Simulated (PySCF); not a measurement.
# C₃H₅BOS: core binding energies at several levels of theory

Aim: compute the core binding energies of C₃H₅BOS (`C#CB(O)SC`) at several levels, and see how far they spread and what each costs.

Programs: PySCF 2.14.0, with density-fitted response routines of our own. Each step states its level of theory. These are calculated values for one molecule in the gas phase, unless marked as measured. Atoms count from 0, in the outputs and in this text.

## Step 1: The starting structure

11 atoms, charge 0, multiplicity 1; geometry from: GFN2-xTB. The atoms were then displaced at random by about 0.01 Å, so the start is not that level's minimum.

Bonds of the start (Å): C0–C1 1.17, C1–B2 1.50, B2–O3 1.33, B2–S4 1.84, S4–C5 1.83, C0–H6 1.08, O3–H7 0.94, C5–H8 1.07, C5–H9 1.08, C5–H10 1.10.

## Step 2: Relaxing the molecule at PBE0-D3(BJ)/def2-SVP

What the job is given:

```
{"job": {"xc": "PBE0", "basis": "def2-SVP", "d3": "d3bj", "grid": 1, "shake": 0.01, "kind": "geom"}, "charge": 0, "multiplicity": 1}
C     -2.709410     1.796700    -0.534690
C     -1.839080     1.053880    -0.296660
B     -0.698420     0.116780    -0.007140
O     -0.884260    -1.091510     0.504090
S      0.992140     0.738050    -0.383370
C      2.046420    -0.665900     0.115340
H     -3.505940     2.485640    -0.751430
H     -0.162730    -1.669410     0.682950
H      1.804640    -1.539320    -0.462010
H      3.071020    -0.373650    -0.070760
H      1.923740    -0.877100     1.188020
```

Command:

```bash
$ OMP_NUM_THREADS=1 python probes_run.py task.json out
```

This one command runs all jobs of the session in turn.

The program printed:

```text
step   0  E = -614.93090354  max force = 0.083397
step   1  E = -614.93903031  max force = 0.007974
step   2  E = -614.93925845  max force = 0.002406
step   3  E = -614.93928918  max force = 0.001316
step   4  E = -614.93929678  max force = 0.000349
optimisation converged
```

It took 24 s on 1 thread of Arm Neoverse V1, shared host; peak memory 0.46 GiB.

Step by step:

```
step  energy from step 0 (eV)  largest force component (eV/Å)
   0                   0.0000                          4.2884
   1                  -0.2211                          0.4100
   2                  -0.2273                          0.1237
   3                  -0.2282                          0.0677
   4                  -0.2284                          0.0179
```

Close pairs (by a distance rule), those that changed most:

```
 bond  before (Å)  after (Å)  change (Å)
C0–C1       1.169      1.216      +0.048
B2–O3       1.325      1.355      +0.030
C1–B2       1.504      1.532      +0.028
B2–S4       1.840      1.813      -0.027
C5–H8       1.075      1.100      +0.026
O3–H7       0.942      0.962      +0.021
C5–H9       1.082      1.098      +0.016
S4–C5       1.825      1.815      -0.010
```

The next job starts from the end point, and lists it.

```
                         at the end point                value
rotational constants (GHz, main isotopes)  5.863, 1.768, 1.371
                        dipole moment (D)                 2.27
```

## Step 3: Core holes by ΔSCF: SCAN, X2C

What the job is given:

```
{"job": {"kind": "xps"}, "charge": 0, "multiplicity": 1}
C     -2.635610     1.937242    -0.282303
C     -1.735750     1.155468    -0.040467
B     -0.561457     0.210289     0.234821
O     -0.785633    -0.995149     0.811373
S      1.074126     0.817751    -0.258809
C      2.163943    -0.554469     0.214216
H     -3.437955     2.621853    -0.491189
H      0.010635    -1.521738     0.933072
H      1.949309    -1.463735    -0.367321
H      3.192057    -0.243162    -0.012289
H      2.107122    -0.768267     1.292585
```

Level: delta-SCF UKS SCAN, pcX-2 on the ionised atom, pcseg-1 elsewhere, spin-free X2C.

The program printed:

```text
ground state, core basis on atom 0 (C), 144 functions
  cycle   1  E = -616.45255278  |g| = 7.08e-01
  cycle   2  E = -616.23333722  |g| = 1.24e+00
  cycle   3  E = -616.54116607  |g| = 2.83e-01
  cycle   4  E = -616.56020401  |g| = 1.03e-01
  cycle   5  E = -616.56215324  |g| = 5.52e-02
  cycle   6  E = -616.56293880  |g| = 1.01e-02
  cycle   7  E = -616.56296345  |g| = 3.01e-03
  cycle   8  E = -616.56296761  |g| = 1.22e-03
  cycle   9  E = -616.56296751  |g| = 3.22e-04
  E(ground) = -616.58744332 Eh
hole in C 1s of atom 0
  cycle   1  E = -605.31105676  |g| = 1.50e+00
  cycle   2  E = -601.13392964  |g| = 2.57e+00
  cycle   3  E = -605.37195749  |g| = 8.66e-01
  cycle   4  E = -605.66236531  |g| = 6.80e-01
  cycle   5  E = -605.84070801  |g| = 3.24e-01
  cycle   6  E = -605.88992924  |g| = 5.81e-02
  cycle   7  E = -605.89198087  |g| = 2.29e-02
  cycle   8  E = -605.89239144  |g| = 1.76e-02
  cycle   9  E = -605.89270120  |g| = 9.70e-03
  cycle  10  E = -605.89281410  |g| = 8.64e-03
  cycle  11  E = -605.89291643  |g| = 3.25e-03
  cycle  12  E = -605.89293500  |g| = 1.36e-03
  cycle  13  E = -605.89293796  |g| = 8.32e-04
  cycle  14  E = -605.89293750  |g| = 3.56e-04
  E(ion) = -605.91633188 Eh   <S^2> = 0.8527   hole on atom = 1.000   binding energy = 290.376 eV
ground state, core basis on atom 1 (C), 144 functions
  cycle   1  E = -616.56284661  |g| = 6.62e-02
  cycle   2  E = -616.56033483  |g| = 1.03e-01
  cycle   3  E = -616.56256817  |g| = 4.74e-02
  cycle   4  E = -616.56316366  |g| = 8.45e-03
  cycle   5  E = -616.56318595  |g| = 1.20e-03
  cycle   6  E = -616.56318791  |g| = 3.63e-04
  E(ground) = -616.58787452 Eh
hole in C 1s of atom 1
  cycle   1  E = -605.32837406  |g| = 1.51e+00
  cycle   2  E = -602.95364454  |g| = 2.33e+00
  cycle   3  E = -605.56213699  |g| = 6.64e-01
  cycle   4  E = -605.57401503  |g| = 7.46e-01
  cycle   5  E = -605.87224118  |g| = 2.09e-01
  cycle   6  E = -605.89104635  |g| = 1.14e-01
  cycle   7  E = -605.89603421  |g| = 3.87e-02
  cycle   8  E = -605.89687989  |g| = 1.91e-02
  cycle   9  E = -605.89730050  |g| = 1.17e-02
  cycle  10  E = -605.89760465  |g| = 7.29e-03
  cycle  11  E = -605.89775828  |g| = 3.72e-03
  cycle  12  E = -605.89777925  |g| = 1.33e-03
  cycle  13  E = -605.89778066  |g| = 7.80e-04
  cycle  14  E = -605.89778184  |g| = 3.48e-04
  E(ion) = -605.92096435 Eh   <S^2> = 0.8718   hole on atom = 1.000   binding energy = 290.261 eV
ground state, core basis on atom 2 (B), 144 functions
  cycle   1  E = -616.55572327  |g| = 6.11e-02
  cycle   2  E = -616.55328000  |g| = 1.03e-01
  cycle   3  E = -616.55580094  |g| = 4.09e-02
  cycle   4  E = -616.55618616  |g| = 1.63e-02
  cycle   5  E = -616.55626009  |g| = 2.01e-03
  cycle   6  E = -616.55626180  |g| = 3.39e-04
  E(ground) = -616.58151841 Eh
hole in B 1s of atom 2
  cycle   1  E = -608.89676842  |g| = 1.18e+00
  cycle   2  E = -607.23482564  |g| = 2.03e+00
  cycle   3  E = -609.04155519  |g| = 6.71e-01
  cycle   4  E = -609.18809161  |g| = 4.89e-01
  cycle   5  E = -609.29819688  |g| = 1.56e-01
  cycle   6  E = -609.30782985  |g| = 9.28e-02
  cycle   7  E = -609.31339218  |g| = 3.08e-02
  cycle   8  E = -609.31385658  |g| = 1.12e-02
  cycle   9  E = -609.31393213  |g| = 5.94e-03
  cycle  10  E = -609.31396628  |g| = 2.64e-03
  cycle  11  E = -609.31398203  |g| = 1.27e-03
  cycle  12  E = -609.31398664  |g| = 1.01e-03
  cycle  13  E = -609.31398848  |g| = 6.20e-04
  cycle  14  E = -609.31399019  |g| = 4.66e-04
  E(ion) = -609.34059080 Eh   <S^2> = 0.8034   hole on atom = 1.000   binding energy = 197.036 eV
ground state, core basis on atom 3 (O), 144 functions
  cycle   1  E = -616.58815112  |g| = 1.02e-01
  cycle   2  E = -616.58700803  |g| = 9.33e-02
  cycle   3  E = -616.58797169  |g| = 5.80e-02
  cycle   4  E = -616.58855060  |g| = 7.46e-03
  cycle   5  E = -616.58856530  |g| = 1.24e-03
  cycle   6  E = -616.58856700  |g| = 8.41e-04
  cycle   7  E = -616.58856696  |g| = 2.30e-04
  E(ground) = -616.60965189 Eh
hole in O 1s of atom 3
  cycle   1  E = -595.95135849  |g| = 2.22e+00
  cycle   2  E = -593.43571698  |g| = 2.72e+00
  cycle   3  E = -596.22859089  |g| = 9.42e-01
  cycle   4  E = -596.48760006  |g| = 7.03e-01
  cycle   5  E = -596.68170683  |g| = 3.90e-01
  cycle   6  E = -596.75976722  |g| = 1.32e-01
  cycle   7  E = -596.76916970  |g| = 4.43e-02
  cycle   8  E = -596.77046123  |g| = 1.50e-02
  cycle   9  E = -596.77060600  |g| = 4.34e-03
  cycle  10  E = -596.77061705  |g| = 1.66e-03
  cycle  11  E = -596.77061735  |g| = 6.46e-04
  cycle  12  E = -596.77061824  |g| = 1.76e-04
  E(ion) = -596.79281766 Eh   <S^2> = 0.7611   hole on atom = 1.000   binding energy = 539.244 eV
ground state, core basis on atom 4 (S), 155 functions
  cycle   1  E = -616.70688628  |g| = 4.10e-01
  cycle   2  E = -616.70478089  |g| = 1.31e-01
  cycle   3  E = -616.70006915  |g| = 2.04e-01
  cycle   4  E = -616.70793561  |g| = 1.91e-02
  cycle   5  E = -616.70802421  |g| = 8.82e-03
  cycle   6  E = -616.70803537  |g| = 5.30e-03
  cycle   7  E = -616.70804315  |g| = 2.55e-04
  E(ground) = -616.71761326 Eh
hole in S 1s of atom 4
  cycle   1  E = -524.46794974  |g| = 5.08e+00
  cycle   2  E = -522.79439897  |g| = 2.63e+00
  cycle   3  E = -509.47856560  |g| = 3.58e+00
  cycle   4  E = -525.60006963  |g| = 4.16e-01
  cycle   5  E = -525.31966805  |g| = 8.12e-01
  cycle   6  E = -525.68259930  |g| = 9.71e-02
  cycle   7  E = -525.68504204  |g| = 7.46e-02
  cycle   8  E = -525.68750938  |g| = 2.94e-02
  cycle   9  E = -525.68783265  |g| = 1.08e-02
  cycle  10  E = -525.68788657  |g| = 1.92e-03
  cycle  11  E = -525.68788896  |g| = 4.61e-04
  E(ion) = -525.68878416 Eh   <S^2> = 0.7515   hole on atom = 1.000   binding energy = 2477.021 eV
hole in S 2p of atom 4
  cycle   1  E = -610.01990306  |g| = 1.52e+00
  cycle   2  E = -608.13832046  |g| = 1.89e+00
  cycle   3  E = -608.92579582  |g| = 1.48e+00
  cycle   4  E = -610.41673324  |g| = 2.86e-01
  cycle   5  E = -610.45359402  |g| = 1.45e-01
  cycle   6  E = -610.45589434  |g| = 1.39e-01
  cycle   7  E = -610.46411936  |g| = 6.06e-02
  cycle   8  E = -610.46616390  |g| = 1.22e-02
  cycle   9  E = -610.46623187  |g| = 5.30e-03
  cycle  10  E = -610.46624222  |g| = 2.43e-03
  cycle  11  E = -610.46624484  |g| = 7.38e-04
  cycle  12  E = -610.46624588  |g| = 4.73e-04
  E(ion) = -610.48122778 Eh   <S^2> = 0.7547   hole on atom = 1.001   binding energy = 169.701 eV
  2p3/2 = 169.130 eV   2p1/2 = 170.371 eV
ground state, core basis on atom 5 (C), 144 functions
  cycle   1  E = -616.55929360  |g| = 6.27e-02
  cycle   2  E = -616.55886623  |g| = 4.83e-02
  cycle   3  E = -616.55929227  |g| = 2.99e-02
  cycle   4  E = -616.55952880  |g| = 8.51e-03
  cycle   5  E = -616.55954451  |g| = 5.98e-04
  cycle   6  E = -616.55954441  |g| = 3.21e-04
  E(ground) = -616.58324610 Eh
hole in C 1s of atom 5
  cycle   1  E = -605.26431981  |g| = 1.50e+00
  cycle   2  E = -601.53734861  |g| = 2.59e+00
  cycle   3  E = -603.97440164  |g| = 1.49e+00
  cycle   4  E = -605.76908091  |g| = 3.45e-01
  cycle   5  E = -605.73889541  |g| = 4.23e-01
  cycle   6  E = -605.81512763  |g| = 1.99e-01
  cycle   7  E = -605.83669074  |g| = 3.80e-02
  cycle   8  E = -605.83719889  |g| = 2.26e-02
  cycle   9  E = -605.83742113  |g| = 4.35e-03
  cycle  10  E = -605.83743671  |g| = 2.22e-03
  cycle  11  E = -605.83744060  |g| = 1.00e-03
  cycle  12  E = -605.83744020  |g| = 5.41e-04
  cycle  13  E = -605.83744086  |g| = 1.37e-04
  E(ion) = -605.86202474 Eh   <S^2> = 0.7729   hole on atom = 1.000   binding energy = 291.739 eV
```

It took 45 s on 1 thread of Arm Neoverse V1, shared host; peak memory 0.56 GiB.

The holes in one table. −ε is the ground-state orbital energy:

```
     hole  stands for                environment  ΔSCF (eV; 2p as the shell's mean)  −ε (eV)   ⟨S²⟩
C1s on C0          C0     terminal alkyne carbon                  290.38 (doubtful)    273.8  0.853
C1s on C1          C1              alkyne carbon                  290.26 (doubtful)    273.3  0.872
B1s on B2          B2    boron bonded to C, O, S                             197.04    181.5  0.803
O1s on O3          O3      oxygen bonded to B, H                             539.24    517.5  0.761
S1s on S4          S4      sulfur bonded to C, B                            2477.02   2415.0  0.751
S2p on S4          S4      sulfur bonded to C, B                             169.54    158.1  0.755
C1s on C5          C5  methyl carbon bonded to S                             291.74    275.0  0.773
```

Doubtful: the ion did not converge, its hole moved, or its ⟨S²⟩ is well above 0.75.

With the spin-orbit splitting: S4 2p3/2 169.13, 2p1/2 170.37 eV. The table gives each 2p level as the mean over the whole 2p shell (two parts 2p3/2, one part 2p1/2), which differs a little from the single hole in the log.

## Step 4: X-ray photoelectron lines: B3LYP, X2C

Same as in step 3 but for these lines:

```diff
@@ -1,2 +1,2 @@
-{"job": {"kind": "xps"}, "charge": 0, "multiplicity": 1}
+{"job": {"kind": "xps", "xc": "B3LYP"}, "charge": 0, "multiplicity": 1}
 C     -2.635610     1.937242    -0.282303
```

Method: delta-SCF UKS B3LYP, pcX-2 on the ionised atom, pcseg-1 elsewhere, spin-free X2C.

The program printed:

```text
ground state, core basis on atom 0 (C), 144 functions
  cycle   1  E = -616.58465667  |g| = 6.76e-01
  cycle   2  E = -616.44937429  |g| = 1.08e+00
  cycle   3  E = -616.67380586  |g| = 1.67e-01
  cycle   4  E = -616.68001698  |g| = 6.26e-02
  cycle   5  E = -616.68062165  |g| = 3.92e-02
  cycle   6  E = -616.68101680  |g| = 4.98e-03
  cycle   7  E = -616.68102108  |g| = 1.13e-03
  cycle   8  E = -616.68102289  |g| = 2.49e-04
  E(ground) = -616.68093579 Eh
hole in C 1s of atom 0
  cycle   1  E = -605.43115283  |g| = 1.51e+00
  cycle   2  E = -603.33882673  |g| = 2.26e+00
  cycle   3  E = -605.79549561  |g| = 5.36e-01
  cycle   4  E = -605.87016584  |g| = 4.54e-01
  cycle   5  E = -605.98291780  |g| = 1.95e-01
  cycle   6  E = -606.00148315  |g| = 3.50e-02
  cycle   7  E = -606.00210716  |g| = 1.28e-02
  cycle   8  E = -606.00221377  |g| = 5.55e-03
  cycle   9  E = -606.00225119  |g| = 3.10e-03
  cycle  10  E = -606.00226724  |g| = 2.78e-03
  cycle  11  E = -606.00228188  |g| = 5.80e-04
  cycle  12  E = -606.00228231  |g| = 1.95e-04
  E(ion) = -606.00217740 Eh   <S^2> = 0.7871   hole on atom = 1.000   binding energy = 290.584 eV
ground state, core basis on atom 1 (C), 144 functions
  cycle   1  E = -616.68112110  |g| = 4.47e-02
  cycle   2  E = -616.68070541  |g| = 4.49e-02
  cycle   3  E = -616.68091340  |g| = 3.43e-02
  cycle   4  E = -616.68121381  |g| = 3.37e-03
  cycle   5  E = -616.68121730  |g| = 4.33e-04
  E(ground) = -616.68114133 Eh
hole in C 1s of atom 1
  cycle   1  E = -605.44890194  |g| = 1.51e+00
  cycle   2  E = -604.20855504  |g| = 2.04e+00
  cycle   3  E = -605.88404390  |g| = 4.59e-01
  cycle   4  E = -605.96503324  |g| = 2.52e-01
  cycle   5  E = -606.00356658  |g| = 8.66e-02
  cycle   6  E = -606.00726775  |g| = 3.70e-02
  cycle   7  E = -606.00784049  |g| = 9.28e-03
  cycle   8  E = -606.00793165  |g| = 4.66e-03
  cycle   9  E = -606.00798581  |g| = 3.86e-03
  cycle  10  E = -606.00801283  |g| = 2.46e-03
  cycle  11  E = -606.00802538  |g| = 5.36e-04
  cycle  12  E = -606.00802457  |g| = 2.63e-04
  E(ion) = -606.00793604 Eh   <S^2> = 0.7872   hole on atom = 1.000   binding energy = 290.433 eV
ground state, core basis on atom 2 (B), 144 functions
  cycle   1  E = -616.67554959  |g| = 3.74e-02
  cycle   2  E = -616.67551161  |g| = 2.50e-02
  cycle   3  E = -616.67564925  |g| = 1.11e-02
  cycle   4  E = -616.67567819  |g| = 2.73e-03
  cycle   5  E = -616.67568026  |g| = 4.20e-04
  E(ground) = -616.67553680 Eh
hole in B 1s of atom 2
  cycle   1  E = -608.99870591  |g| = 1.18e+00
  cycle   2  E = -607.72609571  |g| = 1.88e+00
  cycle   3  E = -609.24957579  |g| = 5.46e-01
  cycle   4  E = -609.35167689  |g| = 3.77e-01
  cycle   5  E = -609.41714701  |g| = 1.04e-01
  cycle   6  E = -609.42202165  |g| = 4.06e-02
  cycle   7  E = -609.42294665  |g| = 1.55e-02
  cycle   8  E = -609.42306082  |g| = 3.62e-03
  cycle   9  E = -609.42307171  |g| = 1.85e-03
  cycle  10  E = -609.42307717  |g| = 7.10e-04
  cycle  11  E = -609.42308026  |g| = 2.76e-04
  E(ion) = -609.42291994 Eh   <S^2> = 0.7690   hole on atom = 1.000   binding energy = 197.354 eV
ground state, core basis on atom 3 (O), 144 functions
  cycle   1  E = -616.70554993  |g| = 6.86e-02
  cycle   2  E = -616.70527532  |g| = 4.77e-02
  cycle   3  E = -616.70542037  |g| = 3.78e-02
  cycle   4  E = -616.70566963  |g| = 6.51e-03
  cycle   5  E = -616.70568143  |g| = 6.90e-04
  cycle   6  E = -616.70568014  |g| = 1.40e-04
  E(ground) = -616.70545242 Eh
hole in O 1s of atom 3
  cycle   1  E = -596.08349629  |g| = 2.23e+00
  cycle   2  E = -594.98893248  |g| = 2.39e+00
  cycle   3  E = -596.65156449  |g| = 6.59e-01
  cycle   4  E = -596.72606543  |g| = 5.48e-01
  cycle   5  E = -596.87657585  |g| = 1.90e-01
  cycle   6  E = -596.89415317  |g| = 6.16e-02
  cycle   7  E = -596.89620288  |g| = 1.39e-02
  cycle   8  E = -596.89632171  |g| = 4.90e-03
  cycle   9  E = -596.89633733  |g| = 1.86e-03
  cycle  10  E = -596.89633992  |g| = 7.04e-04
  cycle  11  E = -596.89634001  |g| = 3.00e-04
  E(ion) = -596.89611661 Eh   <S^2> = 0.7566   hole on atom = 1.000   binding energy = 539.039 eV
ground state, core basis on atom 4 (S), 155 functions
  cycle   1  E = -616.81314678  |g| = 2.25e-01
  cycle   2  E = -616.81272664  |g| = 7.44e-02
  cycle   3  E = -616.81208645  |g| = 8.95e-02
  cycle   4  E = -616.81360398  |g| = 1.28e-02
  cycle   5  E = -616.81362458  |g| = 7.63e-03
  cycle   6  E = -616.81363828  |g| = 1.01e-03
  cycle   7  E = -616.81364037  |g| = 1.06e-04
  E(ground) = -616.81354374 Eh
hole in S 1s of atom 4
  cycle   1  E = -524.65528397  |g| = 5.14e+00
  cycle   2  E = -524.30171910  |g| = 2.45e+00
  cycle   3  E = -522.80554271  |g| = 2.01e+00
  cycle   4  E = -525.77578144  |g| = 3.45e-01
  cycle   5  E = -525.75900770  |g| = 4.44e-01
  cycle   6  E = -525.85622639  |g| = 1.08e-01
  cycle   7  E = -525.86170965  |g| = 2.99e-02
  cycle   8  E = -525.86215293  |g| = 7.84e-03
  cycle   9  E = -525.86218638  |g| = 2.39e-03
  cycle  10  E = -525.86218955  |g| = 6.44e-04
  cycle  11  E = -525.86218988  |g| = 2.87e-04
  E(ion) = -525.86205589 Eh   <S^2> = 0.7515   hole on atom = 1.000   binding energy = 2474.916 eV
hole in S 2p of atom 4
  cycle   1  E = -610.15467271  |g| = 1.52e+00
  cycle   2  E = -609.92738283  |g| = 1.36e+00
  cycle   3  E = -610.49154502  |g| = 4.17e-01
  cycle   4  E = -610.55533433  |g| = 2.51e-01
  cycle   5  E = -610.58020828  |g| = 1.11e-01
  cycle   6  E = -610.58610430  |g| = 3.68e-02
  cycle   7  E = -610.58668067  |g| = 7.10e-03
  cycle   8  E = -610.58670452  |g| = 1.48e-03
  cycle   9  E = -610.58670622  |g| = 7.16e-04
  cycle  10  E = -610.58670630  |g| = 2.40e-04
  E(ion) = -610.58660265 Eh   <S^2> = 0.7530   hole on atom = 1.001   binding energy = 169.444 eV
  2p3/2 = 168.929 eV   2p1/2 = 170.155 eV
ground state, core basis on atom 5 (C), 144 functions
  cycle   1  E = -616.67767198  |g| = 4.23e-02
  cycle   2  E = -616.67763908  |g| = 1.79e-02
  cycle   3  E = -616.67764561  |g| = 1.71e-02
  cycle   4  E = -616.67772263  |g| = 3.27e-03
  cycle   5  E = -616.67772397  |g| = 8.47e-04
  cycle   6  E = -616.67772484  |g| = 2.25e-04
  E(ground) = -616.67764884 Eh
hole in C 1s of atom 5
  cycle   1  E = -605.39020000  |g| = 1.51e+00
  cycle   2  E = -604.00236319  |g| = 2.12e+00
  cycle   3  E = -605.79178883  |g| = 4.98e-01
  cycle   4  E = -605.89870808  |g| = 3.01e-01
  cycle   5  E = -605.93617863  |g| = 1.87e-01
  cycle   6  E = -605.95350252  |g| = 5.03e-02
  cycle   7  E = -605.95473838  |g| = 1.30e-02
  cycle   8  E = -605.95480205  |g| = 5.28e-03
  cycle   9  E = -605.95481598  |g| = 1.15e-03
  cycle  10  E = -605.95481594  |g| = 4.92e-04
  E(ion) = -605.95470752 Eh   <S^2> = 0.7618   hole on atom = 1.000   binding energy = 291.786 eV
```

It took 53 s on 1 thread of Arm Neoverse V1, shared host; peak memory 0.65 GiB.

Binding energies by hole, beside the orbital energy of the ground state; the difference holds orbital relaxation and, for a density functional, its self-interaction error:

```
     hole  stands for                environment  ΔSCF (eV; 2p as the shell's mean)  −ε (eV)   ⟨S²⟩
C1s on C0          C0     terminal alkyne carbon                             290.58    277.2  0.787
C1s on C1          C1              alkyne carbon                             290.43    276.7  0.787
B1s on B2          B2    boron bonded to C, O, S                             197.35    185.2  0.769
O1s on O3          O3      oxygen bonded to B, H                             539.04    521.8  0.757
S1s on S4          S4      sulfur bonded to C, B                            2474.92   2425.2  0.752
S2p on S4          S4      sulfur bonded to C, B                             169.34    160.4  0.753
C1s on C5          C5  methyl carbon bonded to S                             291.79    278.2  0.762
```

With the spin-orbit splitting: S4 2p3/2 168.93, 2p1/2 170.15 eV. The table gives each 2p level as the mean over the whole 2p shell (two parts 2p3/2, one part 2p1/2), which differs a little from the single hole in the log.

[end of part 1 of 4]
